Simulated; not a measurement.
**BaC4: what a guessed cell relaxes into**

The task: take a trial cell of BaC4 to zero force and stress.

Program: an electronic-structure code. Level of theory: DFT PBE, scalar-relativistic, plane waves, PAW. These are calculated values, not measurements.

2 further runs of the same task are left out: 1 that didn't finish, 1 set aside as unsound or not needed.

### Step 1. The structure to begin with

It takes space group P6mm (No. 183, hexagonal). Conventional cell: a = 3.446 Å, b = 3.446 Å, c = 8.296 Å, α = 90.00°, β = 90.00°, γ = 120.00°. Around Ba (site symmetry 6mm) lie 1 C at 2.27 Å. C (site symmetry 2mm) has 4 C at 1.72 Å as nearest neighbours. C (site symmetry 6mm) is surrounded by 1 Ba at 2.27 Å.

Coordinates:

```
CELL_PARAMETERS angstrom
3.44579 0.00000 0.00000
-1.72290 2.98414 0.00000
0.00000 0.00000 8.29590
ATOMIC_POSITIONS crystal
Ba 0.00000 0.00000 0.65100
C 0.50000 0.00000 0.02514
C 0.00000 0.50000 0.02514
C 0.50000 0.50000 0.02514
C 0.00000 0.00000 0.37728
```

Recipe of the guess: random cell by space group and Wyckoff sites (P6mm, No. 183). Its size is a rough estimate.

### Step 2. Probe: one point on a coarse mesh

Contents of input.yaml:

```yaml
crystal:
  lattice:
    - [3.4457905, 0.0, 0.0]
    - [-1.72289525, 2.98414211, 0.0]
    - [0.0, 0.0, 8.29590123]
  atoms:
    - { symbol: Ba, position: [0.0, 0.0, 0.65100487] }
    - { symbol: C, position: [0.5, 0.0, 0.025142] }
    - { symbol: C, position: [0.0, 0.5, 0.025142] }
    - { symbol: C, position: [0.5, 0.5, 0.025142] }
    - { symbol: C, position: [0.0, 0.0, 0.37728299] }
basis:
  ecutwfc: 420
kpoints:
  mp_grid: { grid: [6, 6, 2] }
hamiltonian:
  xc: pbe
scf:
  occupations: { method: gaussian, width: 0.1 }
  lower_state_search: "off"
output:
  forces: true
  stress: true
  eigenvalues: true
```

Started as:

```
> dft run input.yaml --threads 1 --pin off --max-ram 2048MiB --backend cpu --events-out ev --progress --plain --runs-dir out
```

Standard output, shortened:

```text
[...]
SCF converged after 10 iterations
Free energy (F): -6937.861830 eV
[...]
E sigma→0 (E₀):  -6937.843352 eV
Entropy (-TS):   -0.036955 eV (-7.391 meV/atom)
Fermi energy:    6.798020 eV
[...]
--- Forces (eV/Å), atoms counted from 1 ---
  atom   1  Ba     0.00000000     0.00000000     1.46067465
  atom   2  C      0.00000000    -0.00000000    -0.23582506
  atom   3  C      0.00000000     0.00000000    -0.23582506
  atom   4  C      0.00000000     0.00000000    -0.23582506
  atom   5  C     -0.00000000     0.00000000    -0.75329266
[...]
--- Stress (GPa, compression-positive) ---
      -13.380985       0.000000       0.000000
        0.000000     -13.380985      -0.000000
        0.000000      -0.000000      -1.522260
  P = ⅓ Tr σ = -9.4281 GPa (-94.281 kbar)
--- Band table (eV; the first three rows and the last of 14) ---
  k-point 0: bands = ["-21.7021", "-10.7507", "-7.5443", "-5.4413", "-5.4413", "-3.1703", "-1.3164", "0.5363", "2.2771", "2.2771", "3.6454", "3.6454", "5.8528", "7.1141", "7.9515", "7.9515", "9.4542", "9.4542"]
[...]
```

Wall time 1.2 s (1 thread of Intel Xeon 6975P-C (Granite Rapids), shared host); peak memory 0.36 GiB.

Read-out: pressure -9.4 GPa, largest force 1.46 eV/Å, gap on this mesh none (metal). A cheap, loose relaxation comes first.

### Step 3. Spin check on a coarse mesh

Contents of input.yaml:

```yaml
crystal:
  lattice:
    - [3.4457905, 0.0, 0.0]
    - [-1.72289525, 2.98414211, 0.0]
    - [0.0, 0.0, 8.29590123]
  atoms:
    - { symbol: Ba, position: [0.0, 0.0, 0.65100487] }
    - { symbol: C, position: [0.5, 0.0, 0.025142], spin: 1.0 }
    - { symbol: C, position: [0.0, 0.5, 0.025142], spin: 1.0 }
    - { symbol: C, position: [0.5, 0.5, 0.025142], spin: 1.0 }
    - { symbol: C, position: [0.0, 0.0, 0.37728299], spin: 1.0 }
basis:
  ecutwfc: 420
kpoints:
  mp_grid: { grid: [6, 6, 2] }
hamiltonian:
  xc: pbe
scf:
  occupations: { method: gaussian, width: 0.1 }
  lower_state_search: "off"
output:
  forces: true
  stress: true
  eigenvalues: true
  populations: true
magnetization:
  spin_polarized: true
```

Started as:

```
> dft run input.yaml --threads 1 --pin off --max-ram 2048MiB --backend cpu --events-out ev --progress --plain --runs-dir out
```

Standard output, shortened:

```text
[...]
SCF converged after 15 iterations
Magnetization: 1.4776 μB (13.7388 up, 12.2612 down)
Absolute magnetization: 1.4807 μB (∫|ρ↑−ρ↓|, with the PAW one-centre terms)
Spin contamination: 0.0348 ħ² per cell (⟨S²⟩ above its minimum at these occupations)
[...]
  k-point 0 ↑: bands = ["-21.7873", "-10.7930", "-7.7158", "-5.5304", "-5.5304", "-3.2071", "-1.7334", "0.4711", "2.2353", "2.2353", "3.6014", "3.6014", "5.5230", "6.6624", "7.6286", "7.6286", "9.3649", "9.3649", "10.2188", "10.2188"]
[...]
--- Löwdin populations: 5 sites ---
  site symbol       q [e]    m [muB]
     0     Ba      8.2101     0.0599
     1      C      4.0512     0.0103
     2      C      4.0512     0.0103
     3      C      4.0512     0.0103
     4      C      4.6728     1.2759
  spilling = 0.037056 (of n_electrons = 26.000000)
```

It took 4.4 s on 1 thread of Intel Xeon 6975P-C (Granite Rapids), shared host; peak memory 0.38 GiB.

Per atom:

```tsv
atom	moment in the atom's sphere (μB)	Löwdin electrons
Ba1	0.07	8.21
C2	0.01	4.05
C3	0.01	4.05
C4	0.01	4.05
C5	0.89	4.67
```

The Löwdin counts miss 0.96 of the 26 electrons, which the atomic orbitals do not span, so they are no charges.

The same cell is solved with trial moments on C. The largest site moment that stays is 0.89 μB and the cell's total 1.48 μB. The workflow keeps spin only above 0.25 μB on a site, so spin is kept from here on.

### Step 4. Coarse relaxation

Edit input.yaml of step 3 so:

```diff
@@ -27 +27,6 @@
   spin_polarized: true
+relax:
+  adjacent_minimum: "off"
+  f_tol: 0.04
+  max_steps: 70
+  cell: { stress_tol: 0.4 }
```

Started as:

```
> dft run input.yaml --threads 1 --pin off --max-ram 2048MiB --backend cpu --events-out ev --progress --plain --runs-dir out
```

Standard output:

```text
Warning: RAYON_NUM_THREADS=1 ignored (pool sized by the plan → 1); use --threads N
Engine: dft, x86_64-unknown-linux-gnu
Pseudopotentials: kind: paw
Pseudopotential: Ba, paw, valence charge 10, recommended cutoff 420 eV (normal), Ba.paw
Pseudopotential: C, paw, valence charge 4, recommended cutoff 420 eV (normal), C.paw
Functional definition: PBE
  parameter kappa = 0.804
  parameter beta = 0.06672455060314922
  exchange = pbe_x(kappa = kappa, mu = beta*pi^2/3)
  correlation = pbe_c(beta = beta)
Crystal: 5 atoms, lattice volume = 85.305 Å³
Basis set: ecut = 420 eV, 1635 PW (Γ), exchange–correlation on 48×48×120 points (8 copies of the dense FFT grid, shifted against one another)
Bands: 20, of which v1, the nominal top of the filled ones, is band 13 counted from 1 (12 counted from 0)
Symmetry: 12 space group operations
Space group: P6mm (ITA 183), of the structure as read, at distance tolerance 4.4e-5 Å
Magnetic group: BNS 183.185 (UNI 1415), of the structure as read, at distance tolerance 4.4e-5 Å
k-points: 14 of 72
Non-local potential: Ba, projectors of the file, l = 0: 3, l = 1: 2, l = 2: 2, l = 3: 2
Non-local potential: C, projectors of the file, l = 0: 2, l = 1: 2, l = 2: 1
PAW form: soft (Blöchl's): semilocal exchange-correlation on the pseudo side does not see the compensation charge
PAW one-centre angular grid: Ba, 194 points (default); XC on 64 Gauss nodes
PAW one-centre angular grid: C, 110 points (default); XC on 64 Gauss nodes
Initial density: superposition of atomic densities (chi_scale 0.1, normalization cell, long waves kept (reshape's long-wave potential 0.83 eV rms))
Starting moments: Σ|m| = 4 μB on 4 of 5 sites
Initial wavefunctions: pseudopotential atomic-orbital guess
Functional: x = pbe(κ = 0.804, μ = 0.2195149727645171), c = pbe(β = 0.06672455060314922)
SCF iter   1: F=—  HF=-6951.595562 eV  |F-HF|=—  |Δ(HF+E_count)|=         —  Δρ=9.56e-2 (↑9.56e-2 ↓5.41e-2)  dr2=1.74e2  dr2_m=7.66e-1  M=2.039 μB ∫|m|=2.124 μB  β_m=0.30  ethr=3.10e-3  ⟨swp⟩=14.0  Hψ=5142  notcnv=0
preconditioner: auto → Kerker (q_TF=auto, 2.238 Å⁻¹)  [metal: Δε(μ)=0.081 eV  Ē_g=9.867 eV  σ=0.100 eV  W_gap=0.43  n_scr=22 (ndim 8)  ℏωp=19.7 eV  f_vac=0.000  D(μ)=3.32/eV (n_scr^D=36)]
spin=Collinear: Kerker preconditioning applied to the charge; magnetization (m = ρ↑ − ρ↓) channel mixes plain (no charge-response kernel on spin).
SCF iter   2: F=—  HF=-6942.358724 eV  |F-HF|=—  |Δ(HF+E_count)|=    9.24e0  Δρ=5.98e-2 (↑5.98e-2 ↓3.14e-2)  dr2=6.19e1  dr2_m=5.82e-1  M=1.611 μB ∫|m|=1.678 μB  β_m=0.30  ethr=3.10e-3  ⟨swp⟩=3.7  Hψ=1355  notcnv=0  defer=40
SCF iter   3: F=—  HF=-6938.442439 eV  |F-HF|=—  |Δ(HF+E_count)|=    3.92e0  Δρ=3.55e-2 (↑1.87e-2 ↓3.55e-2)  dr2=3.91e0  dr2_m=2.05e-1  M=1.573 μB ∫|m|=1.612 μB  β_m=0.30  ethr=3.10e-3  ⟨swp⟩=6.1  Hψ=1945  notcnv=0  defer=47
SCF iter   4: F=—  HF=-6939.897562 eV  |F-HF|=—  |Δ(HF+E_count)|=    1.46e0  Δρ=5.65e-2 (↑5.65e-2 ↓2.28e-2)  dr2=3.37e1  dr2_m=2.93e-1  M=1.994 μB ∫|m|=2.072 μB  β_m=0.30  ethr=3.10e-3  ⟨swp⟩=4.3  Hψ=1549  notcnv=0  defer=49
SCF iter   5: F=—  HF=-6938.187471 eV  |F-HF|=—  |Δ(HF+E_count)|=    1.71e0  Δρ=2.36e-2 (↑2.36e-2 ↓8.39e-3)  dr2=2.61e0  dr2_m=1.46e-1  M=1.691 μB ∫|m|=1.764 μB  β_m=0.30  ethr=3.10e-3  ⟨swp⟩=3.8  Hψ=1199  notcnv=0  defer=44
SCF iter   6: F=—  HF=-6938.065951 eV  |F-HF|=—  |Δ(HF+E_count)|=   1.22e-1  Δρ=1.56e-2 (↑1.56e-2 ↓9.70e-3)  dr2=3.71e-1  dr2_m=1.10e-1  M=1.451 μB ∫|m|=1.497 μB  β_m=0.30  ethr=3.10e-3  ⟨swp⟩=2.6  Hψ=934  notcnv=0  defer=47
SCF iter   7: F=—  HF=-6938.078873 eV  |F-HF|=—  |Δ(HF+E_count)|=   1.29e-2  Δρ=9.81e-3 (↑9.81e-3 ↓7.87e-3)  dr2=4.59e-2  dr2_m=5.39e-2  M=1.507 μB ∫|m|=1.533 μB  β_m=0.30  ethr=1.43e-3  ⟨swp⟩=3.4  Hψ=763  notcnv=0  defer=46
Mixer restart at iter 7: flushing history
spin-set hold released at iteration 7 (site moments contracting): the magnetisation degrees of freedom join the quasi-Newton model from the next iteration; the mixer history was flushed
SCF iter   8: F=—  HF=-6938.106840 eV  |F-HF|=—  |Δ(HF+E_count)|=   2.80e-2  Δρ=7.16e-3 (↑7.16e-3 ↓5.89e-3)  dr2=2.60e-2  dr2_m=2.91e-2  M=1.504 μB ∫|m|=1.524 μB  β_m=0.65  ethr=1.77e-4  ⟨swp⟩=1.6  Hψ=829  notcnv=0  defer=45
SCF iter   9: F=—  HF=-6938.146064 eV  |F-HF|=—  |Δ(HF+E_count)|=   3.92e-2  Δρ=9.19e-4 (↑8.65e-4 ↓9.19e-4)  dr2=3.20e-3  dr2_m=3.64e-4  M=1.482 μB ∫|m|=1.490 μB  β_m=0.82  ethr=1.00e-4  ⟨swp⟩=2.4  Hψ=953  notcnv=0  defer=44
SCF iter  10: F=—  HF=-6938.147646 eV  |F-HF|=—  |Δ(HF+E_count)|=   1.58e-3  Δρ=4.92e-4 (↑4.92e-4 ↓3.03e-4)  dr2=9.83e-4  dr2_m=6.49e-5  M=1.475 μB ∫|m|=1.479 μB  β_m=0.91  ethr=1.23e-5  ⟨swp⟩=2.1  Hψ=838  notcnv=0  defer=44
SCF iter  11: F=—  HF=-6938.147869 eV  |F-HF|=—  |Δ(HF+E_count)|=   2.23e-4  Δρ=1.77e-4 (↑1.77e-4 ↓1.39e-4)  dr2=9.53e-5  dr2_m=6.91e-6  M=1.476 μB ∫|m|=1.479 μB  β_m=0.96  ethr=3.78e-6  ⟨swp⟩=2.1  Hψ=756  notcnv=0  defer=44
SCF iter  12: F=—  HF=-6938.147904 eV  |F-HF|=—  |Δ(HF+E_count)|=   3.57e-5  Δρ=9.75e-5 (↑9.75e-5 ↓4.10e-5)  dr2=5.73e-5  dr2_m=1.48e-6  M=1.476 μB ∫|m|=1.479 μB  β_m=0.95  ethr=3.66e-7  ⟨swp⟩=2.1  Hψ=711  notcnv=0  defer=45
SCF iter  13: F=—  HF=-6938.147901 eV  |F-HF|=—  |Δ(HF+E_count)|=   3.35e-6  Δρ=1.80e-5 (↑1.72e-5 ↓1.80e-5)  dr2=2.64e-6  dr2_m=1.51e-7  M=1.477 μB ∫|m|=1.480 μB  β_m=0.97  ethr=2.21e-7  ⟨swp⟩=1.5  Hψ=551  notcnv=0  defer=45
iter 14 did not close the SCF: its close was put off for a magnetic moment that had not settled (scf_convergence_deferred on its scf_iter line)
SCF iter  14: F=-6938.147902 eV  HF=-6938.147901 eV  |F-HF|=3.19e-8  |Δ(HF+E_count)|=   4.40e-7  Δρ=5.98e-6 (↑5.98e-6 ↓5.12e-6)  dr2=9.17e-8  dr2_m=1.74e-8  M=1.478 μB ∫|m|=1.480 μB  β_m=0.99  ethr=3.85e-10  ⟨swp⟩=12.9  Hψ=4324  notcnv=0
iter 15 did not close the SCF: its close was put off until two iterations running show no level that it waits for move by more than its bar (scf_convergence_deferred on its scf_iter line)
SCF iter  15: F=-6938.147902 eV  HF=-6938.147902 eV  |F-HF|=7.60e-9  |Δ(HF+E_count)|=   9.62e-8  Δρ=1.17e-6 (↑1.17e-6 ↓1.13e-6)  dr2=1.65e-8  dr2_m=3.84e-10  M=1.478 μB ∫|m|=1.480 μB  β_m=0.99  ethr=3.53e-10  ⟨swp⟩=2.3  Hψ=1939  notcnv=0
SCF iter  16: F=-6938.147902 eV  HF=-6938.147902 eV  |F-HF|=2.98e-9  |Δ(HF+E_count)|=   3.70e-9  Δρ=8.47e-7 (↑8.47e-7 ↓4.29e-7)  dr2=3.83e-9  dr2_m=1.65e-10  M=1.478 μB ∫|m|=1.480 μB  ethr=6.36e-11  ⟨swp⟩=2.2  Hψ=1550  notcnv=0
SCF 1 converged in 16 iterations: F = -6938.147902 eV  dr2 = 3.83e-9
relax step   1: F+E_penalty+E_count = -6938.14790158 eV  Δ(F+E_penalty+E_count) = +0.000e0 eV  max|allowed force component| = 1.909e0 eV/Å  Δτ_max = 0.0000 Å  P = -8.225 GPa  Ω = 85.305 Å³  (16 SCF iters, dr2 threshold 1.00e-7 eV, accepted)
[... 22 lines left out ...]
relax step   2: F+E_penalty+E_count = -6938.72938904 eV  Δ(F+E_penalty+E_count) = -5.815e-1 eV  max|allowed force component| = 9.973e-1 eV/Å  Δτ_max = 0.1944 Å  P = -5.869 GPa  Ω = 79.817 Å³  energy of the carried Pulay correction = +7.942e-3 eV  (12 SCF iters, dr2 threshold 5.00e-7 eV, accepted)
[... 16 lines left out ...]
relax step   3: F+E_penalty+E_count = -6939.05449212 eV  Δ(F+E_penalty+E_count) = -3.251e-1 eV  max|allowed force component| = 3.006e-1 eV/Å  Δτ_max = 0.1949 Å  P = -0.886 GPa  Ω = 74.520 Å³  energy of the carried Pulay correction = +1.613e-2 eV  (11 SCF iters, dr2 threshold 5.00e-7 eV, accepted)
[... 16 lines left out ...]
relax step   4: F+E_penalty+E_count = -6939.06290888 eV  Δ(F+E_penalty+E_count) = -8.417e-3 eV  max|allowed force component| = 8.743e-2 eV/Å  Δτ_max = 0.0498 Å  P = +0.173 GPa  Ω = 73.997 Å³  energy of the carried Pulay correction = +1.696e-2 eV  (10 SCF iters, dr2 threshold 5.00e-7 eV, accepted)
[... 12 lines left out ...]
relax step   5: F+E_penalty+E_count = -6939.06335545 eV  Δ(F+E_penalty+E_count) = -4.466e-4 eV  max|allowed force component| = 2.858e-3 eV/Å  Δτ_max = 0.0113 Å  P = -0.026 GPa  Ω = 74.129 Å³  energy of the carried Pulay correction = +1.675e-2 eV  (7 SCF iters, dr2 threshold 4.78e-7 eV, accepted)
[... 12 lines left out ...]
relax step   6: F+E_penalty+E_count = -6939.05379996 eV  Δ(F+E_penalty+E_count) = +9.555e-3 eV  max|allowed force component| = 2.924e-3 eV/Å  Δτ_max = 0.0000 Å  P = -0.225 GPa  Ω = 74.129 Å³  stress off target by 2.60e-1 GPa  SCF on the basis re-selected at this cell (its energy is not comparable with the rows above)  (6 SCF iters)
basis re-selected at this cell: Δ(F+E_penalty+E_count) = +9.555e-3 eV, ΔP = -0.198 GPa vs the last step (what re-selecting the basis moved, of the pressure what is left beyond the Pulay correction that the steps carried, after the strain that the cell walked since its last selection, with what the two solves' SCF thresholds leave and, on support functions, any second-order correction that the steps lacked; it is no measure of the basis error at this ecutwfc). The dense FFT grid was sized anew with the basis: this SCF ran on 24×24×54 points, the steps before it on 24×24×60, so part of this shift can come from that change (see relax.cell in the input reference). This SCF's stress stands 2.60e-1 GPa from its target on what of the cell is left free (relax.cell.stress_tol is 4.00e-1 GPa) and its largest allowed force component is 2.92e-3 eV/Å (relax.f_tol is 4.00e-2 eV/Å): within both
SCF converged after 6 iterations
Magnetization: 1.1555 μB (13.5777 up, 12.4223 down)
Absolute magnetization: 1.1625 μB (∫|ρ↑−ρ↓|, with the PAW one-centre terms)
Spin contamination: 0.0390 ħ² per cell (⟨S²⟩ above its minimum at these occupations)
Per-site moments (μB) at R_I (Å): [(0.05653713111569799, 1.045353743182095), (0.005382786268362191, 0.6805671598904401), (0.005382786268362154, 0.6805671598904401), (0.005382786268362132, 0.6805671598904401), (0.798088143963352, 1.045353743182095)]
Free energy (F): -6939.053800 eV
Harris-Foulkes:  -6939.053800 eV  (|F-HF|=1.17e-9)
Internal energy: -6939.040135 eV  (E = F + TS)
E sigma→0 (E₀):  -6939.046967 eV
Entropy (-TS):   -0.013665 eV (-2.733 meV/atom)
Fermi energy:    8.457747 eV
--- Per-component energies (eV) ---
  E_band       = -45.036159
  E_kinetic    = 503.720996
  E_local      = -1026.488253  (includes V_loc(G=0)·N_el)
  E_nonlocal   = 168.086105
  E_hartree    = 366.835615
  E_xc         = -355.045041
  E_vxc        = -367.042432  (∫ρ·V_xc dr)
  E_paw        = -5618.680790  (= ΣΔE_a)
  E_vpaw       = -56.985025  (= ΣTr[D̂ρ^β])
  E_aug_tail   = 0.000016  (compensation charges beyond the density's cutoff)
  E_ewald      = -977.468784
  E_smearing   = -0.013665  (= −TS)
  E_closure    = -0.000000  (closes the sum)
  Σ components = -6939.053800   (vs F -6939.053800, Δ=0.00e0)
--- Forces (eV/Å), atoms counted from 1 ---
  atom   1  Ba     0.00000000     0.00000000     0.00291695
  atom   2  C     -0.00000000     0.00000000    -0.00136336
  atom   3  C      0.00000000    -0.00000000    -0.00136336
  atom   4  C     -0.00000000    -0.00000000    -0.00136336
  atom   5  C      0.00000000     0.00000000     0.00113942
  max |Σ_I F_I| component: 3.37e-5 eV/Å
--- Stress (GPa, compression-positive) ---
       -0.260263       0.000000      -0.000000
        0.000000      -0.260263      -0.000000
       -0.000000      -0.000000      -0.154248
  P = ⅓ Tr σ = -0.2249 GPa (-2.249 kbar)
--- Band table (eV; the first three rows and the last of 28) ---
  k-point 0 ↑: bands = ["-20.3293", "-10.8062", "-5.6939", "-3.4659", "-3.4659", "-2.8971", "-0.7435", "1.3942", "2.9736", "2.9736", "5.5409", "5.5409", "7.0898", "8.4306", "9.8171", "9.8171", "10.6043", "10.6043", "12.5703", "12.5703"]
  k-point 1 ↑: bands = ["-20.3292", "-10.8104", "-5.6393", "-3.4658", "-3.4658", "-2.8970", "-1.1364", "2.0065", "2.9724", "2.9724", "5.5411", "5.5411", "6.7945", "8.1771", "9.8304", "9.8304", "10.5975", "10.5975", "12.5841", "12.5841"]
  k-point 2 ↑: bands = ["-20.1464", "-10.4695", "-5.5212", "-4.6260", "-3.7282", "-3.6224", "-0.5558", "1.6715", "1.8893", "2.2581", "6.8686", "7.2284", "7.3763", "8.5900", "9.1260", "9.6028", "10.0383", "10.9389", "11.1892", "12.7754"]
  k-point 13 ↓: bands = ["-19.3528", "-7.6250", "-7.6250", "-6.0225", "-6.0225", "-5.0788", "-1.9089", "1.6396", "4.6594", "4.6594", "6.3950", "6.3950", "7.8072", "7.8072", "10.0185", "10.1694", "11.9291", "11.9291", "12.6017", "12.6017"]
--- Relaxed structure (5 steps of the walk, 5 accepted, 1 SCFs on fresh bases) ---
  F+E_penalty+E_count = -6939.05379996 eV   max|allowed force component| = 2.924e-3 eV/Å   (the final SCF, on the basis selected at the relaxed cell)
  cell:  # Å, volume = 74.1290 Å³
    - [3.2997195631051643, 5.405710597795717e-18, -6.972423816495167e-34]
    - [-1.6498597815525822, 2.857640967013562, 5.226981969807646e-34]
    - [-1.6786435306152828e-33, 4.839332700872889e-34, 7.861467811447497]
  atoms:
    - { symbol: Ba, position: [-1.612990178998488e-35, -2.1297808827931306e-34, 0.7025685382328785] }
    - { symbol: C, position: [0.5, -1.1816324871258865e-36, 0.0069775764798233305] }
    - { symbol: C, position: [-2.7755575615628914e-17, 0.49999999999999994, 0.0069775764798233305] }
    - { symbol: C, position: [0.5, 0.49999999999999994, 0.0069775764798233305] }
    - { symbol: C, position: [-1.1754888041979293e-35, -8.60517528401265e-36, 0.3802125923276513] }
--- Löwdin populations: 5 sites ---
  site symbol       q [e]    m [muB]
     0     Ba      8.2014     0.0298
     1      C      4.1236     0.0068
     2      C      4.1236     0.0068
     3      C      4.1236     0.0068
     4      C      4.5465     1.0522
  spilling = 0.033898 (of n_electrons = 26.000000)
```

It took 20 s on 1 thread of Intel Xeon 6975P-C (Granite Rapids), shared host; peak memory 0.44 GiB.

The steps of the relaxation:

| step | E - E(step 1) (eV/cell) | largest force component (eV/Å) | pressure (GPa) | volume (Å³) |
| --- | --- | --- | --- | --- |
| 1 | 0.0000 | 1.9092 | -8.22 | 85.30 |
| 2 | -0.5815 | 0.9973 | -5.87 | 79.82 |
| 3 | -0.9066 | 0.3006 | -0.89 | 74.52 |
| 4 | -0.9150 | 0.0874 | 0.17 | 74.00 |
| 5 | -0.9155 | 0.0029 | -0.03 | 74.13 |
| 6 | -0.9059 | 0.0029 | -0.22 | 74.13 |

Step 1 is the start. Step 6 repeats the geometry before it on a plane-wave basis chosen anew for that cell, so its energy need not be comparable with the rows above.

|  | before | after | change |
| --- | --- | --- | --- |
| a (Å) | 3.446 | 3.300 | -4.2 % |
| b (Å) | 3.446 | 3.300 | -4.2 % |
| c (Å) | 8.296 | 7.861 | -5.2 % |
| volume (Å³/atom) | 17.06 | 14.83 | -13.1 % |
| shortest distance (Å) | 1.723 | 1.650 | -4.2 % |
| space group (0.01 Å) | P6mm | P6mm | same |

The run keeps the 12 symmetry operations of the start, so it could not have lowered the symmetry.

By site:

```tsv
atom	moment in the atom's sphere (μB)	Löwdin electrons
Ba1	0.06	8.20
C2	0.01	4.12
C3	0.01	4.12
C4	0.01	4.12
C5	0.80	4.55
```

The Löwdin counts miss 0.88 of the 26 electrons, which the atomic orbitals do not span, so they are no charges.

[end of part 1 of 3]
